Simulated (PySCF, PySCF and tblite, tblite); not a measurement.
# C7H6N2S: a path driven as rotation about a bond, and NMR exchange, part 2 of 2

PySCF and tblite. Atoms count from 0. Earlier steps stand in the parts before.

## 8. Shieldings: B3LYP/pcSseg-1

What the job is given:

```
{"job": {"kind": "nmr", "xc": "B3LYP", "basis": "pcSseg-1", "pop": false}, "charge": 0, "multiplicity": 1}
N      3.551052     1.289566     0.443175
C      2.550201     0.770735     0.225573
C      1.306882     0.154975    -0.027572
C      1.267831    -1.045489    -0.740643
C      0.058817    -1.658107    -0.995065
C     -1.120896    -1.083900    -0.543660
C     -1.108862     0.106463     0.165867
N     -2.342119     0.655148     0.606957
C      0.115962     0.734260     0.427895
S      0.064627     2.248574     1.336659
H      2.195697    -1.477672    -1.084074
H      0.030916    -2.585262    -1.545999
H     -2.074336    -1.549851    -0.734051
H     -2.346516     0.753999     1.618829
H     -2.474949     1.587228     0.223208
H      1.378405     2.460236     1.342083
```

Log:

```text
coarse grid: 15072 points
cycle   1  E = -777.8429679004  dE =  1.803e+00  |g| = 5.682e-01  |ddm| = 4.364e+00
cycle   2  E = -777.6444831014  dE =  1.985e-01  |g| = 1.105e+00  |ddm| = 1.891e+00
cycle   3  E = -777.9090326718  dE = -2.645e-01  |g| = 2.244e-01  |ddm| = 1.285e+00
cycle   4  E = -777.9200174881  dE = -1.098e-02  |g| = 6.312e-02  |ddm| = 2.536e-01
cycle   5  E = -777.9208039812  dE = -7.865e-04  |g| = 2.457e-02  |ddm| = 8.756e-02
cycle   6  E = -777.9209521033  dE = -1.481e-04  |g| = 8.677e-03  |ddm| = 3.707e-02
cycle   7  E = -777.9209706353  dE = -1.853e-05  |g| = 2.002e-03  |ddm| = 1.187e-02
cycle   8  E = -777.9209715044  dE = -8.691e-07  |g| = 4.132e-04  |ddm| = 2.185e-03
final grid: 144424 points
cycle   9  E = -777.9955461992  dE = -3.448e-05  |g| = 5.221e-03  |ddm| = 4.930e-02
cycle  10  E = -777.9955429181  dE =  3.281e-06  |g| = 6.319e-03  |ddm| = 1.417e-02
cycle  11  E = -777.9955528962  dE = -9.978e-06  |g| = 7.858e-04  |ddm| = 8.479e-03
cycle  12  E = -777.9955530278  dE = -1.316e-07  |g| = 3.969e-04  |ddm| = 1.311e-03
cycle  13  E = -777.9955530563  dE = -2.849e-08  |g| = 1.420e-04  |ddm| = 3.964e-04
cycle  14  E = -777.9955530605  dE = -4.279e-09  |g| = 3.733e-05  |ddm| = 1.686e-04
cycle  15  E = -777.9955530608  dE = -2.929e-10  |g| = 1.559e-05  |ddm| = 5.466e-05
converged SCF energy = -777.9955530608

GIAO shielding tensors (ppm)
atom      isotropic    diamagn.    paramagn.     s11        s22        s33       span
  0 N      -58.776     343.690    -402.466   -215.389   -176.706    215.766    431.154
  1 C       58.735     261.272    -202.537    -64.395    -48.710    289.308    353.704
  2 C       68.972     256.275    -187.303    -25.413     83.589    148.740    174.153
  3 C       42.769     248.890    -206.121    -65.934     28.464    165.777    231.711
  4 C       51.481     254.744    -203.262    -54.614     37.944    171.115    225.730
  5 C       38.598     249.893    -211.295    -62.660     27.256    151.197    213.857
  6 C       33.214     251.746    -218.532    -67.492     27.819    139.315    206.807
  7 N      205.534     315.003    -109.469    172.737    211.709    232.157     59.420
  8 C       25.760     259.474    -233.714    -54.535      0.605    131.211    185.747
  9 S      511.304    1056.554    -545.249    307.805    488.820    737.288    429.483
 10 H       24.218      30.365      -6.147     20.697     23.680     28.276      7.579
 11 H       24.616      29.902      -5.286     21.240     25.586     27.023      5.783
 12 H       23.980      30.552      -6.573     20.603     23.291     28.044      7.441
 13 H       29.494      30.639      -1.145     23.972     26.975     37.535     13.563
 14 H       29.494      30.640      -1.145     23.972     26.975     37.535     13.563
 15 H       26.710      31.138      -4.428     18.493     26.995     34.642     16.149
```

It took 38 s on 1 thread of Arm Neoverse V2, shared host; peak memory 0.96 GiB.

Key values: HOMO -6.79 eV, LUMO -1.83 eV; dipole 2.83 D.

The fields below are evaluated on a grid from the run's orbitals.

Frontier orbitals at B3LYP/pcSseg-1, with the share of their density that lies nearest to each atom:

```csv
orbital,energy (eV),lies on
HOMO,-6.79,"S9 42 %; C4 14 %; C6, C8 about 10 % each"
LUMO,-1.83,"C2, C5 about 17 % each; N0 14 %; C3, C8 about 11 % each"
```

ELF in a plane through or near 14 of the atoms.

Ten even steps from '0' (0.00) to '9' (1.00):
```
0000000000000000000000000000
0000000000000000000000000000
0000000000000010000000000000
0000000000002465300000000000
0000000018865788600000000000
0000232008990728500000000000
0004786301773125113310000000
0037986773016872057653200000
0037943825545437481598720000
0015778537729467767899820000
0001345656325214661144200000
0000011001686114355400000000
0000000068695759269994000000
0000000899958375679996000000
0000000899913798205850000000
0000000022005999800000000000
0000000000003999600000000000
0000000000000011000000000000
0000000000000000000000000000
0000000000000000000000000000
```
The map spans 12.4 Å across and 11.4 Å up, centred on the molecule. Atoms in the plane (x, y in Å): N0 (-3.6, 1.0), C1 (-2.5, 0.5), C2 (-1.2, -0.1), C3 (-1.1, -1.5), C4 (0.2, -2.0), C5 (1.3, -1.2), C6 (1.2, 0.2), N7 (2.4, 0.9), C8 (-0.1, 0.7), S9 (-0.2, 2.5), H10 (-2.0, -2.1), H11 (0.3, -3.1), H12 (2.3, -1.6), H15 (-1.5, 2.6).

On the surface of density 0.002 e/bohr³ the electrostatic potential runs from -1.61 V near N0 to 1.55 V near H13.

## 9. Single-point energy, saddle of leg 1: B3LYP/pcSseg-1

What the job is given:

```
{"job": {"kind": "sp", "xc": "B3LYP", "basis": "pcSseg-1", "pop": false}, "charge": 0, "multiplicity": 1}
N      3.539730     1.280519     0.439127
C      2.530447     0.775118     0.230289
C      1.290541     0.153457    -0.027012
C      1.266404    -1.047207    -0.741615
C      0.066670    -1.673383    -1.004876
C     -1.122704    -1.111543    -0.559827
C     -1.120968     0.078789     0.150279
N     -2.289758     0.722925     0.642218
C      0.091038     0.720720     0.421815
S     -0.018999     2.218772     1.325885
H      2.199381    -1.471563    -1.080931
H      0.050951    -2.600403    -1.556889
H     -2.063550    -1.602904    -0.766280
H     -2.922140     0.971296    -0.111164
H     -2.794495     0.130701     1.293076
H      1.297452     2.454706     1.345905
```

Log:

```text
coarse grid: 15072 points
cycle   1  E = -777.8426144685  dE =  1.810e+00  |g| = 5.613e-01  |ddm| = 4.399e+00
cycle   2  E = -777.6678139629  dE =  1.748e-01  |g| = 1.062e+00  |ddm| = 2.060e+00
cycle   3  E = -777.9065348346  dE = -2.387e-01  |g| = 2.362e-01  |ddm| = 1.289e+00
cycle   4  E = -777.9188596875  dE = -1.232e-02  |g| = 5.858e-02  |ddm| = 2.881e-01
cycle   5  E = -777.9195517005  dE = -6.920e-04  |g| = 2.024e-02  |ddm| = 7.932e-02
cycle   6  E = -777.9196468256  dE = -9.513e-05  |g| = 7.015e-03  |ddm| = 2.906e-02
cycle   7  E = -777.9196585339  dE = -1.171e-05  |g| = 2.581e-03  |ddm| = 1.113e-02
cycle   8  E = -777.9196601584  dE = -1.625e-06  |g| = 4.564e-04  |ddm| = 2.786e-03
final grid: 144424 points
cycle   9  E = -777.9945303406  dE = -3.323e-05  |g| = 5.506e-03  |ddm| = 4.856e-02
cycle  10  E = -777.9945264453  dE =  3.895e-06  |g| = 6.789e-03  |ddm| = 1.537e-02
cycle  11  E = -777.9945376859  dE = -1.124e-05  |g| = 7.395e-04  |ddm| = 8.959e-03
cycle  12  E = -777.9945378080  dE = -1.221e-07  |g| = 3.581e-04  |ddm| = 1.287e-03
cycle  13  E = -777.9945378306  dE = -2.263e-08  |g| = 1.503e-04  |ddm| = 3.807e-04
cycle  14  E = -777.9945378352  dE = -4.533e-09  |g| = 4.917e-05  |ddm| = 1.714e-04
cycle  15  E = -777.9945378357  dE = -5.539e-10  |g| = 1.430e-05  |ddm| = 6.189e-05
converged SCF energy = -777.9945378357
```

It took 16 s on 1 thread of Arm Neoverse V2, shared host; peak memory 0.73 GiB.

This run: HOMO -6.48 eV, LUMO -1.80 eV; dipole 5.35 D.

## 10. Barriers, rates and exchange

What the job is given:

```
{"job": {"smiles": "N#Cc1cccc(N)c1S", "charge": 0, "mult": 1, "motion": "rotation", "what": "aryl amine", "atoms": [6, 7], "drives": [{"terms": [["t", [5, 6, 7, 13], 0.25], ["t", [5, 6, 7, 14], 0.25], ["t", [8, 6, 7, 13], 0.25], ["t", [8, 6, 7, 14], 0.25]], "by": 180, "n": 12}], "flip": [6, 7], "study": "path", "level": {"kind": "nmr", "xc": "B3LYP", "basis": "pcSseg-1"}, "fields": [200, 400, 600], "first": 0, "seed": 757, "kind": "path"}, "charge": 0, "multiplicity": 1}
N      3.466339     1.380553     0.351421
C      2.475783     0.827393     0.174045
C      1.255365     0.154507    -0.043047
C      1.275854    -1.066894    -0.722645
C      0.091670    -1.737608    -0.948369
C     -1.106862    -1.205186    -0.508105
C     -1.154782     0.010942     0.174560
N     -2.339260     0.492468     0.664263
C      0.048753     0.697642     0.406661
S     -0.022692     2.247058     1.266799
H      2.219956    -1.464119    -1.061170
H      0.098215    -2.680259    -1.473401
H     -2.032790    -1.731751    -0.687064
H     -2.375518     1.463797     0.926044
H     -3.186339     0.109184     0.281162
H      1.278711     2.511218     1.187436
```

Log:

```text
stationary points (kcal/mol above the start)
  n  kind          group   xTB      DFT    lowest mode
  0  minimum      C1       0.00     0.00      83.2
  1  saddle       Cs       9.20     4.64    -357.2
  2  saddle       Cs       7.63     3.78    -304.7
  3  minimum      C1       0.00     0.00      83.2

GFN2-xTB energies: T/K, barrier G, reaction G (kcal/mol), k forward, k back (1/s)
 150.00     7.37    -0.00       57.7       56.9
 200.00     7.40    -0.00   3.49e+04   3.45e+04
 250.00     7.46    -0.00   1.66e+06   1.64e+06
 298.15     7.53    -0.01   2.03e+07   2.02e+07
 350.00     7.63    -0.01   1.41e+08   1.39e+08
 400.00     7.75    -0.01   5.66e+08   5.62e+08
 500.00     8.02    -0.01   4.01e+09   3.98e+09

B3LYP/pcSseg-1 + D3(BJ) energies: T/K, barrier G, reaction G (kcal/mol), k forward, k back (1/s)
 150.00     3.53    -0.00   2.44e+07    2.4e+07
 200.00     3.56    -0.00   6.15e+08   6.08e+08
 250.00     3.61    -0.01   4.38e+09   4.33e+09
 298.15     3.69    -0.01   1.57e+10   1.55e+10
 350.00     3.79    -0.01    4.2e+10   4.16e+10
 400.00     3.90    -0.01   8.53e+10   8.45e+10
 500.00     4.17    -0.01   2.29e+11   2.28e+11
```

Barriers by level (kcal/mol; entropies in cal/(mol K)). Zero-point and thermal terms come from xTB in every row. ΔG‡ leaves symmetry out; the rate counts one path and all 2 saddles; effective ΔG‡, where given, is the barrier that would give that rate by Eyring's equation alone:

```csv
level,ΔE‡,with zero-point,ΔH‡,ΔS‡,ΔG‡ (298 K),ΔE of reaction,k at 298 K (1/s),effective ΔG‡
GFN2-xTB,7.63,7.35,7.01,-1.8,7.53,0.00,2e+07,7.48
B3LYP/pcSseg-1 + D3(BJ),3.78,3.51,3.16,-1.8,3.69,0.00,1.6e+10,3.54
```

Sites that the driver pairs across this motion, and where their lines would merge (no couplings; faster rotations or exchange between molecules can average them sooner):

```csv
nucleus,sites: shielding (ppm),proton frequency (MHz),spread (Hz),coalescence (K),lines at 298 K
¹H,H13: 28.16; H14: 28.03,200,26,74,1
¹H,H13: 28.16; H14: 28.03,400,52,76,1
¹H,H13: 28.16; H14: 28.03,600,78,77,1
```

## 11. What came out

This closing draws on all 2 parts.

| quantity | value |
| --- | --- |
| barrier (B3LYP/pcSseg-1 + D3(BJ)) | ΔE‡ 3.8, ΔG‡(298 K) 3.7 kcal/mol |
| barrier (GFN2-xTB) | ΔE‡ 7.6 kcal/mol |
| rate at 298 K | 1.6e+10 s⁻¹ |
| end of the path | the start, renumbered or mirrored |
| coalescence of ¹H H13 | 77 K at 600 MHz |

What this shows: The barrier is 3.8 kcal/mol at the DFT level (xTB: 7.6); with thermal terms and the count of paths the DFT value gives a rate of 1.6e+10 s⁻¹ at 298 K. An error of 1.4 kcal/mol changes that rate tenfold. The ¹H lines of H13 and its partners, 78 Hz apart at 600 MHz, merge at 77 K, so by this path alone the exchange at 298 K is fast for them; other paths were not followed.
